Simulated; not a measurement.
# TePb: from a guess to a relaxed structure

The task: take a trial cell of TePb to zero force and stress.

Program: an electronic-structure code. Level of theory: DFT PBE, scalar-relativistic, plane waves, PAW. These are calculated values, not measurements.

**1. The structure to begin with**

It takes space group P4/mmm (No. 123, tetragonal). Conventional cell: a = 4.613 Å, b = 4.613 Å, c = 18.000 Å, α = 90.00°, β = 90.00°, γ = 90.00°. Te (site symmetry 4mm) has 4 Pb at 2.81 Å and 1 Te at 3.22 Å as nearest neighbours. Pb (site symmetry mmm) has 4 Te at 2.81 Å as nearest neighbours.

As a file:

```
CELL_PARAMETERS angstrom
4.61271 0.00000 0.00000
0.00000 4.61271 0.00000
0.00000 0.00000 18.00000
ATOMIC_POSITIONS crystal
Te 0.00000 0.00000 0.58940
Te 0.00000 0.00000 0.41060
Pb 0.50000 0.00000 0.50000
Pb 0.00000 0.50000 0.50000
```

Recipe of the guess: species swapped into a sheet modelled on a layer of SbPd, with Pb on the Pd sites and Te on the Sb sites. Lengths come from tabulated atomic sizes and are only a guess.

It is a sheet, periodic along a and b, with vacuum along c; volumes and pressures of the box carry no meaning, and space groups named for it are those of the box.

**2. A first look at the guess**

Input file input.yaml:

```yaml
crystal:
  lattice:
    - [4.61271165, 0.0, 0.0]
    - [0.0, 4.61271165, 0.0]
    - [0.0, 0.0, 18.0]
  atoms:
    - { symbol: Te, position: [0.0, 0.0, 0.58940119] }
    - { symbol: Te, position: [0.0, 0.0, 0.41059881] }
    - { symbol: Pb, position: [0.5, 0.0, 0.5] }
    - { symbol: Pb, position: [0.0, 0.5, 0.5] }
  periodic: [true, true, false]
basis:
  ecutwfc: 420
kpoints:
  mp_grid: { grid: [4, 4, 1] }
hamiltonian:
  xc: pbe
scf:
  occupations: { method: gaussian, width: 0.1 }
  lower_state_search: "off"
output:
  forces: true
  stress: true
  eigenvalues: true
```

Command:

```bash
> dft run input.yaml --threads 1 --pin off --max-ram 2560MiB --backend cpu --events-out ev --progress --plain --runs-dir out
```

Standard output (excerpt; [...] marks lines left out):

```text
[...]
SCF converged after 7 iterations
Free energy (F): -37769.134898 eV
[...]
E sigma→0 (E₀):  -37769.132629 eV
Entropy (-TS):   -0.004539 eV (-1.135 meV/atom)
Fermi energy:    -4.744099 eV
[...]
--- Forces (eV/Å), atoms counted from 1 ---
  atom   1  Te     0.00000000     0.00000000     5.25083877
  atom   2  Te    -0.00000000     0.00000000    -5.25083877
  atom   3  Pb     0.00000000     0.00000000     0.00000000
  atom   4  Pb     0.00000000     0.00000000     0.00000000
[...]
--- 2D stress c σ (N/m, compression-positive) ---
       14.333153       0.000000       0.000000
        0.000000      14.333153       0.000000
        0.000000       0.000000       0.000000
  P = ½ c Tr σ = 14.3332 N/m
--- Band table (eV; the first three rows and the last of 6) ---
[...]
```

Run time: 31 s. Hardware: 1 thread of Intel Xeon at 2.50GHz (Skylake/Cascade Lake), shared host; peak memory 0.74 GiB.

From the probe: largest force 5.25 eV/Å, gap on this mesh none (metal). A cheap, loose relaxation comes first.

**3. A loose first relaxation**

Edit input.yaml of step 2 so:

```diff
@@ -24 +24,6 @@
   eigenvalues: true
+relax:
+  adjacent_minimum: "off"
+  f_tol: 0.04
+  max_steps: 70
+  cell: { stress_2d_tol: 0.16 }
```

Command:

```bash
> dft run input.yaml --threads 1 --pin off --max-ram 2560MiB --backend cpu --events-out ev --progress --plain --runs-dir out
```

Standard output:

```text
Warning: crystal.periodic: the lattice vector that does not repeat stood 0.000° off the slab's normal, 18.000 Å along it as the deck builds it. The run solves the slab on a vector along the normal, 30.237 Å long, with every atom where it was (on the deck's vector they left 14.78 Å outside them, and the widest stretch free of ions among them is 1.61 Å). A fractional position that the run reports is one of the run's cell, which starts as this one, and not of the deck's: it goes into a deck with that cell's vectors. The slab on that cell runs as it stands in a deck that lists each atom with its symbol and moment, types crystal.periodic and leaves out crystal.checkpoint, crystal.saddle_side, crystal.structure_sha256, crystal.space_group, crystal.setting, crystal.reduce_to_primitive, crystal.supercell, crystal.defects and each atom's wyckoff. Where those keys changed the vectors of the plane, lay the indices of each lattice_plane and lattice_line anew on these rows. Along the normal they count this vector already. An outside_sphere can name other atoms there (type this run's as sites). In the order of the run's atom list the slab is: crystal.lattice: [[4.61271165, 0.0, 0.0], [0.0, 4.61271165, 0.0], [0.0, 0.0, 30.23688568]]; position: [0.0, 0.0, 0.3508701766537221]; position: [0.0, 0.0, 0.24442922654857221]; position: [0.5, 0.0, 0.2976497016011471]; position: [0.0, 0.5, 0.2976497016011471];
Warning: RAYON_NUM_THREADS=1 ignored (pool sized by the plan → 1); use --threads N
crystal.periodic: the lattice vector that does not repeat stood 0.000° off the slab's normal, 18.000 Å along it as the deck builds it. The run solves the slab on a vector along the normal, 30.237 Å long, with every atom where it was (on the deck's vector they left 14.78 Å outside them, and the widest stretch free of ions among them is 1.61 Å). A fractional position that the run reports is one of the run's cell, which starts as this one, and not of the deck's: it goes into a deck with that cell's vectors. The slab on that cell runs as it stands in a deck that lists each atom with its symbol and moment, types crystal.periodic and leaves out crystal.checkpoint, crystal.saddle_side, crystal.structure_sha256, crystal.space_group, crystal.setting, crystal.reduce_to_primitive, crystal.supercell, crystal.defects and each atom's wyckoff. Where those keys changed the vectors of the plane, lay the indices of each lattice_plane and lattice_line anew on these rows. Along the normal they count this vector already. An outside_sphere can name other atoms there (type this run's as sites). In the order of the run's atom list the slab is: crystal.lattice: [[4.61271165, 0.0, 0.0], [0.0, 4.61271165, 0.0], [0.0, 0.0, 30.23688568]]; position: [0.0, 0.0, 0.3508701766537221]; position: [0.0, 0.0, 0.24442922654857221]; position: [0.5, 0.0, 0.2976497016011471]; position: [0.0, 0.5, 0.2976497016011471];
Engine: dft, x86_64-unknown-linux-gnu
Pseudopotentials: kind: paw
Pseudopotential: Te, paw, valence charge 16, recommended cutoff 420 eV (normal), Te.paw
Pseudopotential: Pb, paw, valence charge 14, recommended cutoff 420 eV (normal), Pb.paw
Functional definition: PBE
  parameter kappa = 0.804
  parameter beta = 0.06672455060314922
  exchange = pbe_x(kappa = kappa, mu = beta*pi^2/3)
  correlation = pbe_c(beta = beta)
Crystal: 4 atoms, lattice volume = 643.354 Å³
Basis set: ecut = 420 eV, 12613 PW (Γ), exchange–correlation on 64×64×432 points (8 copies of the dense FFT grid, shifted against one another)
Bands: 36, of which v1, the nominal top of the filled ones, is band 30 counted from 1 (29 counted from 0)
Symmetry: 16 space group operations
Space group: P4/mmm (ITA 123), of the structure as read, at distance tolerance 8.6e-5 Å
k-points: 6 of 16
Non-local potential: Te, projectors of the file, l = 0: 2, l = 1: 2, l = 2: 2, l = 3: 2
Non-local potential: Pb, projectors of the file, l = 0: 2, l = 1: 2, l = 2: 2, l = 3: 2
PAW form: soft (Blöchl's): semilocal exchange-correlation on the pseudo side does not see the compensation charge
PAW one-centre angular grid: Te, 590 points (default); XC on 64 Gauss nodes
PAW one-centre angular grid: Pb, 590 points (default); XC on 64 Gauss nodes
Initial density: superposition of atomic densities (neutral atoms: chi_scale 0, normalization atom), corrected by the library's trained network
Initial wavefunctions: pseudopotential atomic-orbital guess
Functional: x = pbe(κ = 0.804, μ = 0.2195149727645171), c = pbe(β = 0.06672455060314922)
SCF iter   1: F=—  HF=-37769.169195 eV  |F-HF|=—  |Δ(HF+E_count)|=         —  Δρ=2.90e-3  dr2=1.46e-1  ethr=1.77e-3  ⟨swp⟩=19.3  Hψ=1767  notcnv=0  defer=1
preconditioner: auto → LDOS  [insulator: Δε(μ)=0.265 eV  Ē_g=14.613 eV  σ=0.100 eV  W_gap=0.92  n_scr=60 (ndim 8)  ℏωp=9.3 eV  f_vac=0.774  D(μ)=0.55/eV (n_scr^D=2)  ε∞_Penn≈1.4  β→1.0]
SCF iter   2: F=—  HF=-37769.142430 eV  |F-HF|=—  |Δ(HF+E_count)|=   2.68e-2  Δρ=1.69e-3  dr2=3.95e-2  ethr=2.43e-4  ⟨swp⟩=4.5  Hψ=631  notcnv=0  defer=10
SCF iter   3: F=—  HF=-37769.135961 eV  |F-HF|=—  |Δ(HF+E_count)|=   6.47e-3  Δρ=6.38e-4  dr2=4.77e-3  ethr=6.58e-5  ⟨swp⟩=3.0  Hψ=448  notcnv=0  defer=10
SCF iter   4: F=—  HF=-37769.134809 eV  |F-HF|=—  |Δ(HF+E_count)|=   1.15e-3  Δρ=1.24e-4  dr2=1.64e-4  ethr=7.94e-6  ⟨swp⟩=3.3  Hψ=454  notcnv=0  defer=10
SCF iter   5: F=—  HF=-37769.134825 eV  |F-HF|=—  |Δ(HF+E_count)|=   1.63e-5  Δρ=2.83e-5  dr2=5.49e-6  ethr=2.74e-7  ⟨swp⟩=3.8  Hψ=508  notcnv=0  defer=10
SCF iter   6: F=—  HF=-37769.134896 eV  |F-HF|=—  |Δ(HF+E_count)|=   7.15e-5  Δρ=8.82e-6  dr2=4.33e-7  ethr=9.14e-9  ⟨swp⟩=3.0  Hψ=419  notcnv=0  defer=10
iter 7 did not close the SCF: its close was put off until two iterations running show no level that it waits for move by more than its bar (scf_convergence_deferred on its scf_iter line)
SCF iter   7: F=-37769.134898 eV  HF=-37769.134898 eV  |F-HF|=1.51e-7  |Δ(HF+E_count)|=   1.31e-6  Δρ=2.25e-6  dr2=3.78e-8  ethr=1.67e-10  ⟨swp⟩=22.5  Hψ=1506  notcnv=0
iter 8 did not close the SCF: its close was put off until two iterations running show no level that it waits for move by more than its bar (scf_convergence_deferred on its scf_iter line)
SCF iter   8: F=-37769.134898 eV  HF=-37769.134898 eV  |F-HF|=1.03e-8  |Δ(HF+E_count)|=   1.56e-7  Δρ=5.37e-7  dr2=1.32e-9  ethr=6.30e-11  ⟨swp⟩=4.8  Hψ=920  notcnv=0
SCF iter   9: F=-37769.134898 eV  HF=-37769.134898 eV  |F-HF|=1.56e-9  |Δ(HF+E_count)|=   9.09e-9  Δρ=7.80e-8  dr2=4.50e-11  ethr=2.20e-12  ⟨swp⟩=3.2  Hψ=772  notcnv=0
SCF 1 converged in 9 iterations: F = -37769.134898 eV  dr2 = 4.50e-11
relax step   1: F+E_penalty+E_count = -37769.13489797 eV  Δ(F+E_penalty+E_count) = +0.000e0 eV  max|allowed force component| = 5.251e0 eV/Å  Δτ_max = 0.0000 Å  P = +14.333 N/m  Ω = 643.354 Å³  fix = [c, alpha, beta]  reactions: c +0.000 N/m  (9 SCF iters, dr2 threshold 1.00e-7 eV, accepted)
Crystal: 4 atoms, lattice volume = 655.717 Å³
Basis set: ecut = 420 eV, 12781 PW (Γ), exchange–correlation on 64×64×432 points (8 copies of the dense FFT grid, shifted against one another)
Initial density: handed on by an earlier stage of this run
Initial wavefunctions: those handed on with the density
iter 1 solved again at ethr=1.74e-4 eV; its pass at ethr=3.10e-3 eV (dr2=1.04e-1 eV) is discarded
SCF iter   1: F=—  HF=-37771.027038 eV  |F-HF|=—  |Δ(HF+E_count)|=         —  Δρ=2.82e-3  dr2=1.05e-1  ethr=1.74e-4  ⟨swp⟩=3.0  Hψ=1492  notcnv=0
preconditioner: auto → LDOS  [insulator: Δε(μ)=0.132 eV  Ē_g=14.136 eV  σ=0.100 eV  W_gap=0.61  n_scr=60 (ndim 8)  ℏωp=9.2 eV  f_vac=0.767  D(μ)=3.89/eV (n_scr^D=8)  ε∞_Penn≈1.4  β→1.0]
SCF iter   2: F=—  HF=-37770.999540 eV  |F-HF|=—  |Δ(HF+E_count)|=   2.75e-2  Δρ=1.18e-3  dr2=1.16e-2  ethr=1.74e-4  ⟨swp⟩=2.8  Hψ=327  notcnv=0
SCF iter   3: F=—  HF=-37771.000210 eV  |F-HF|=—  |Δ(HF+E_count)|=   6.70e-4  Δρ=4.39e-4  dr2=2.43e-3  ethr=1.93e-5  ⟨swp⟩=3.0  Hψ=451  notcnv=0
SCF iter   4: F=—  HF=-37770.999884 eV  |F-HF|=—  |Δ(HF+E_count)|=   3.25e-4  Δρ=2.15e-4  dr2=3.29e-4  ethr=4.05e-6  ⟨swp⟩=2.8  Hψ=453  notcnv=0
SCF iter   5: F=—  HF=-37770.999857 eV  |F-HF|=—  |Δ(HF+E_count)|=   2.73e-5  Δρ=5.10e-5  dr2=3.32e-5  ethr=5.49e-7  ⟨swp⟩=3.0  Hψ=457  notcnv=0
SCF iter   6: F=—  HF=-37770.999859 eV  |F-HF|=—  |Δ(HF+E_count)|=   1.91e-6  Δρ=1.34e-5  dr2=2.79e-6  ethr=5.54e-8  ⟨swp⟩=3.0  Hψ=297  notcnv=0
SCF iter   7: F=-37770.999859 eV  HF=-37770.999859 eV  |F-HF|=6.92e-8  |Δ(HF+E_count)|=   3.03e-7  Δρ=4.39e-6  dr2=1.61e-7  ethr=6.67e-10  ⟨swp⟩=15.5  Hψ=1481  notcnv=0
SCF 2 converged in 7 iterations: F = -37770.999859 eV  dr2 = 1.61e-7
relax step   2: F+E_penalty+E_count = -37770.99985859 eV  Δ(F+E_penalty+E_count) = -1.865e0 eV  max|allowed force component| = 3.192e0 eV/Å  Δτ_max = 0.1917 Å  P = +7.362 N/m  Ω = 655.717 Å³  energy of the carried Pulay correction = -4.087e-4 eV  fix = [c, alpha, beta]  reactions: c +0.000 N/m  (7 SCF iters, dr2 threshold 4.00e-7 eV, accepted)
Crystal: 4 atoms, lattice volume = 661.009 Å³
Basis set: ecut = 420 eV, 12853 PW (Γ), exchange–correlation on 64×64×432 points (8 copies of the dense FFT grid, shifted against one another)
iter 1 solved again at ethr=1.89e-4 eV; its pass at ethr=3.10e-3 eV (dr2=1.14e-1 eV) is discarded
SCF iter   1: F=—  HF=-37772.013527 eV  |F-HF|=—  |Δ(HF+E_count)|=         —  Δρ=3.09e-3  dr2=1.12e-1  ethr=1.89e-4  ⟨swp⟩=2.8  Hψ=1436  notcnv=0
preconditioner: auto → LDOS  [metal: Δε(μ)=0.075 eV  Ē_g=13.856 eV  σ=0.100 eV  W_gap=0.40  n_scr=60 (ndim 8)  ℏωp=9.1 eV  f_vac=0.755  D(μ)=6.27/eV (n_scr^D=12)  β→1.0]
SCF iter   2: F=—  HF=-37771.977575 eV  |F-HF|=—  |Δ(HF+E_count)|=   3.60e-2  Δρ=1.22e-3  dr2=8.05e-3  ethr=1.86e-4  ⟨swp⟩=3.0  Hψ=412  notcnv=0
SCF iter   3: F=—  HF=-37771.979601 eV  |F-HF|=—  |Δ(HF+E_count)|=   2.03e-3  Δρ=3.06e-4  dr2=1.29e-3  ethr=1.34e-5  ⟨swp⟩=3.2  Hψ=465  notcnv=0
SCF iter   4: F=—  HF=-37771.979686 eV  |F-HF|=—  |Δ(HF+E_count)|=   8.53e-5  Δρ=1.19e-4  dr2=3.03e-4  ethr=2.14e-6  ⟨swp⟩=2.8  Hψ=391  notcnv=0
SCF iter   5: F=—  HF=-37771.979686 eV  |F-HF|=—  |Δ(HF+E_count)|=   2.21e-7  Δρ=5.11e-5  dr2=2.21e-5  ethr=5.05e-7  ⟨swp⟩=3.0  Hψ=422  notcnv=0
SCF iter   6: F=—  HF=-37771.979682 eV  |F-HF|=—  |Δ(HF+E_count)|=   4.52e-6  Δρ=2.57e-5  dr2=9.36e-6  ethr=3.68e-8  ⟨swp⟩=3.2  Hψ=462  notcnv=0
SCF iter   7: F=—  HF=-37771.979680 eV  |F-HF|=—  |Δ(HF+E_count)|=   1.75e-6  Δρ=7.06e-6  dr2=8.67e-7  ethr=1.56e-8  ⟨swp⟩=2.7  Hψ=416  notcnv=0
SCF iter   8: F=-37771.979680 eV  HF=-37771.979680 eV  |F-HF|=1.89e-7  |Δ(HF+E_count)|=   3.61e-8  Δρ=2.56e-6  dr2=7.18e-8  ethr=6.67e-10  ⟨swp⟩=13.5  Hψ=1236  notcnv=0
SCF 3 converged in 8 iterations: F = -37771.979680 eV  dr2 = 7.18e-8
relax step   3: F+E_penalty+E_count = -37771.97968032 eV  Δ(F+E_penalty+E_count) = -9.798e-1 eV  max|allowed force component| = 1.630e0 eV/Å  Δτ_max = 0.1949 Å  P = +3.172 N/m  Ω = 661.009 Å³  energy of the carried Pulay correction = -5.798e-4 eV  fix = [c, alpha, beta]  reactions: c +0.000 N/m  (8 SCF iters, dr2 threshold 4.00e-7 eV, accepted)
[... 12 lines left out ...]
relax step   4: F+E_penalty+E_count = -37772.32303554 eV  Δ(F+E_penalty+E_count) = -3.434e-1 eV  max|allowed force component| = 1.869e-1 eV/Å  Δτ_max = 0.1981 Å  P = +1.155 N/m  Ω = 658.253 Å³  energy of the carried Pulay correction = -4.910e-4 eV  fix = [c, alpha, beta]  reactions: c +0.000 N/m  (7 SCF iters, dr2 threshold 4.00e-7 eV, accepted)
[... 11 lines left out ...]
relax step   5: F+E_penalty+E_count = -37772.34537431 eV  Δ(F+E_penalty+E_count) = -2.234e-2 eV  max|allowed force component| = 5.677e-2 eV/Å  Δτ_max = 0.0070 Å  P = +0.648 N/m  Ω = 669.599 Å³  energy of the carried Pulay correction = -8.526e-4 eV  fix = [c, alpha, beta]  reactions: c +0.000 N/m  (6 SCF iters, dr2 threshold 4.00e-7 eV, accepted)
[... 11 lines left out ...]
relax step   6: F+E_penalty+E_count = -37772.35769520 eV  Δ(F+E_penalty+E_count) = -1.232e-2 eV  max|allowed force component| = 7.139e-3 eV/Å  Δτ_max = 0.0102 Å  P = +0.079 N/m  Ω = 687.905 Å³  energy of the carried Pulay correction = -1.415e-3 eV  fix = [c, alpha, beta]  reactions: c +0.000 N/m  (6 SCF iters, dr2 threshold 4.00e-7 eV, accepted)
Initial wavefunctions: pseudopotential atomic-orbital guess (no wavefunctions were taken with the density)
iter 1 solved again at ethr=7.90e-7 eV; its pass at ethr=3.10e-3 eV (dr2=4.74e-4 eV) is discarded
SCF iter   1: F=—  HF=-37772.352312 eV  |F-HF|=—  |Δ(HF+E_count)|=         —  Δρ=1.17e-4  dr2=4.56e-6  ethr=7.90e-7  ⟨swp⟩=5.3  Hψ=2136  notcnv=0
preconditioner: auto → LDOS  [metal: Δε(μ)=0.057 eV  Ē_g=13.524 eV  σ=0.100 eV  W_gap=0.30  n_scr=68 (ndim 8)  ℏωp=9.0 eV  f_vac=0.744  D(μ)=5.61/eV (n_scr^D=10)  β→1.0]
SCF iter   2: F=—  HF=-37772.358831 eV  |F-HF|=—  |Δ(HF+E_count)|=   6.52e-3  Δρ=1.18e-5  dr2=1.62e-6  ethr=7.59e-9  ⟨swp⟩=4.2  Hψ=519  notcnv=0
SCF iter   3: F=—  HF=-37772.358806 eV  |F-HF|=—  |Δ(HF+E_count)|=   2.49e-5  Δρ=5.07e-6  dr2=1.65e-7  ethr=2.70e-9  ⟨swp⟩=3.0  Hψ=478  notcnv=0
SCF iter   4: F=—  HF=-37772.358831 eV  |F-HF|=—  |Δ(HF+E_count)|=   2.46e-5  Δρ=1.24e-6  dr2=1.74e-8  ethr=2.76e-10  ⟨swp⟩=3.0  Hψ=418  notcnv=0
SCF iter   5: F=—  HF=-37772.358831 eV  |F-HF|=—  |Δ(HF+E_count)|=   7.04e-7  Δρ=3.89e-7  dr2=1.33e-9  ethr=2.90e-11  ⟨swp⟩=3.0  Hψ=447  notcnv=0
SCF iter   6: F=-37772.358831 eV  HF=-37772.358831 eV  |F-HF|=3.72e-8  |Δ(HF+E_count)|=   3.21e-8  Δρ=1.09e-7  dr2=1.42e-10  ethr=1.00e-12  ⟨swp⟩=14.5  Hψ=1233  notcnv=0
SCF 7 converged in 6 iterations: F = -37772.358831 eV  dr2 = 1.42e-10
relax step   7: F+E_penalty+E_count = -37772.35883132 eV  Δ(F+E_penalty+E_count) = -1.136e-3 eV  max|allowed force component| = 7.174e-3 eV/Å  Δτ_max = 0.0000 Å  P = +0.075 N/m  Ω = 687.905 Å³  fix = [c, alpha, beta]  reactions: c +0.000 N/m  stress off target by 7.54e-2 N/m on what of the cell is left free  SCF on the basis re-selected at this cell (its energy is not comparable with the rows above)  (6 SCF iters)
basis re-selected at this cell: Δ(F+E_penalty+E_count) = -1.136e-3 eV, ΔP = -0.004 N/m vs the last step (what re-selecting the basis moved, of the pressure what is left beyond the Pulay correction that the steps carried, after the strain that the cell walked since its last selection, with what the two solves' SCF thresholds leave and, on support functions, any second-order correction that the steps lacked; it is no measure of the basis error at this ecutwfc). This SCF's stress stands 7.54e-2 N/m from its target on what of the cell is left free (relax.cell.stress_2d_tol is 1.60e-1 N/m) and its largest allowed force component is 7.17e-3 eV/Å (relax.f_tol is 4.00e-2 eV/Å): within both
SCF converged after 6 iterations
Free energy (F): -37772.358831 eV
Harris-Foulkes:  -37772.358831 eV  (|F-HF|=3.72e-8)
Internal energy: -37772.330783 eV  (E = F + TS)
E sigma→0 (E₀):  -37772.344807 eV
Entropy (-TS):   -0.028049 eV (-7.012 meV/atom)
Fermi energy:    -5.486180 eV
--- Per-component energies (eV) ---
  E_band       = -1462.424211
  E_kinetic    = 935.135626
  E_local      = -86279.209569  (includes V_loc(G=0)·N_el)
  E_nonlocal   = 79.374995
  E_hartree    = 42850.326995
  E_xc         = -687.605147
  E_vxc        = -469.572744  (∫ρ·V_xc dr)
  E_paw        = -30135.496711  (= ΣΔE_a)
  E_vpaw       = -1428.803984  (= ΣTr[D̂ρ^β])
  E_aug_tail   = -0.000271  (compensation charges beyond the density's cutoff)
  E_ewald      = 35465.143299
  E_smearing   = -0.028049  (= −TS)
  E_closure    = -0.000000  (closes the sum)
  Σ components = -37772.358831   (vs F -37772.358831, Δ=0.00e0)
--- Forces (eV/Å), atoms counted from 1 ---
  atom   1  Te     0.00000000     0.00000000    -0.00717377
  atom   2  Te    -0.00000000     0.00000000     0.00717377
  atom   3  Pb     0.00000000    -0.00000000     0.00000000
  atom   4  Pb     0.00000000     0.00000000     0.00000000
  max |Σ_I F_I| component: 1.73e-18 eV/Å
--- 2D stress c σ (N/m, compression-positive) ---
        0.075367       0.000000       0.000000
        0.000000       0.075367       0.000000
        0.000000       0.000000       0.000000
  P = ½ c Tr σ = 0.0754 N/m
--- Band table (eV; the first three rows and the last of 6) ---
  k-point 0: bands = ["-41.3648", "-41.3641", "-41.3573", "-41.3573", "-41.3573", "-41.3573", "-41.3348", "-41.3348", "-41.3326", "-41.3326", "-22.2550", "-22.1298", "-22.0556", "-22.0074", "-22.0074", "-21.8903", "-21.8903", "-21.8651", "-21.8406", "-21.7231", "-16.7255", "-15.4692", "-13.1936", "-11.1477", "-7.7114", "-7.7114", "-7.0782", "-5.8545", "-5.8545", "-5.8296", "-3.7713", "-3.7713", "-3.4184", "-3.1303", "-0.7275", "-0.4698"]
  k-point 1: bands = ["-41.3648", "-41.3641", "-41.3574", "-41.3573", "-41.3572", "-41.3572", "-41.3347", "-41.3347", "-41.3326", "-41.3326", "-22.1837", "-22.0845", "-22.0214", "-21.9974", "-21.9902", "-21.9138", "-21.9073", "-21.8962", "-21.8698", "-21.8084", "-16.4574", "-15.3571", "-13.3111", "-12.0708", "-7.3864", "-7.3763", "-7.2049", "-6.5626", "-5.7961", "-5.4357", "-3.9274", "-3.7962", "-3.0922", "-1.8969", "-1.6362", "-1.4785"]
  k-point 2: bands = ["-41.3647", "-41.3640", "-41.3575", "-41.3573", "-41.3572", "-41.3572", "-41.3346", "-41.3346", "-41.3326", "-41.3326", "-22.0036", "-22.0024", "-21.9863", "-21.9827", "-21.9741", "-21.9513", "-21.9503", "-21.9461", "-21.9459", "-21.9377", "-16.0752", "-15.2379", "-13.7513", "-12.5414", "-7.9870", "-6.9652", "-6.7092", "-6.5107", "-5.8194", "-5.7349", "-3.9915", "-3.9022", "-2.8426", "-2.2635", "-1.6496", "-1.5731"]
  k-point 5: bands = ["-41.3646", "-41.3640", "-41.3575", "-41.3575", "-41.3572", "-41.3572", "-41.3344", "-41.3344", "-41.3327", "-41.3327", "-22.1291", "-22.1291", "-22.0694", "-22.0167", "-21.9657", "-21.9657", "-21.8808", "-21.8736", "-21.8258", "-21.8258", "-15.5131", "-15.0179", "-13.2949", "-13.2949", "-8.8635", "-7.8289", "-7.7906", "-7.7906", "-5.8750", "-5.6167", "-5.6167", "-2.2146", "-1.3093", "-1.3093", "-1.2580", "0.5592"]
--- Relaxed structure (6 steps of the walk, 6 accepted, 1 SCFs on fresh bases) ---
  F+E_penalty+E_count = -37772.35883132 eV   max|allowed force component| = 7.174e-3 eV/Å   (the final SCF, on the basis selected at the relaxed cell)
  cell:  # Å, volume = 687.9053 Å³
    - [4.769752087486007, 0.0, 0.0]
    - [0.0, 4.769752087486007, 0.0]
    - [0.0, 0.0, 30.23688568]
  atoms:
    - { symbol: Te, position: [1.5257662544857317e-34, -4.338362626330355e-35, 0.37010035917029055] }
    - { symbol: Te, position: [1.5388139616325902e-34, 4.1426470191274814e-35, 0.2251990440320039] }
    - { symbol: Pb, position: [0.5, 1.304770714685821e-36, 0.2976497016011472] }
    - { symbol: Pb, position: [-5.58604962224867e-35, 0.5, 0.2976497016011472] }
```

It took 3.6 min on 1 thread of Intel Xeon at 2.50GHz (Skylake/Cascade Lake), shared host; peak memory 0.77 GiB.

Relaxation path:

```tsv
step	energy from step 1 (eV/cell)	largest force component (eV/Å)	area (Å²)
1	0.0000	5.2509	21.277
2	-1.8650	3.1923	21.686
3	-2.8448	1.6295	21.861
4	-3.1881	0.1869	21.770
5	-3.2105	0.0568	22.145
6	-3.2228	0.0071	22.751
7	-3.2239	0.0072	22.751
```

Step 1 is the start. The plane-wave basis is chosen anew at step 7, where the geometry repeats and the energy can jump. The program itself set the box along c to 30.2 Å, to cut off the images.

```tsv
	before	after
a (Å)	4.613	4.770
b (Å)	4.613	4.770
γ (°)	90.0	90.0
area (Å²/atom)	5.32	5.69
thickness between outermost nuclei (Å)	3.22	4.38
shortest distance (Å)	2.812	3.238
layer group	p4/mmm (No. 61)	p4/mmm (No. 61)
```

(Part 1 of 3 ends here.)
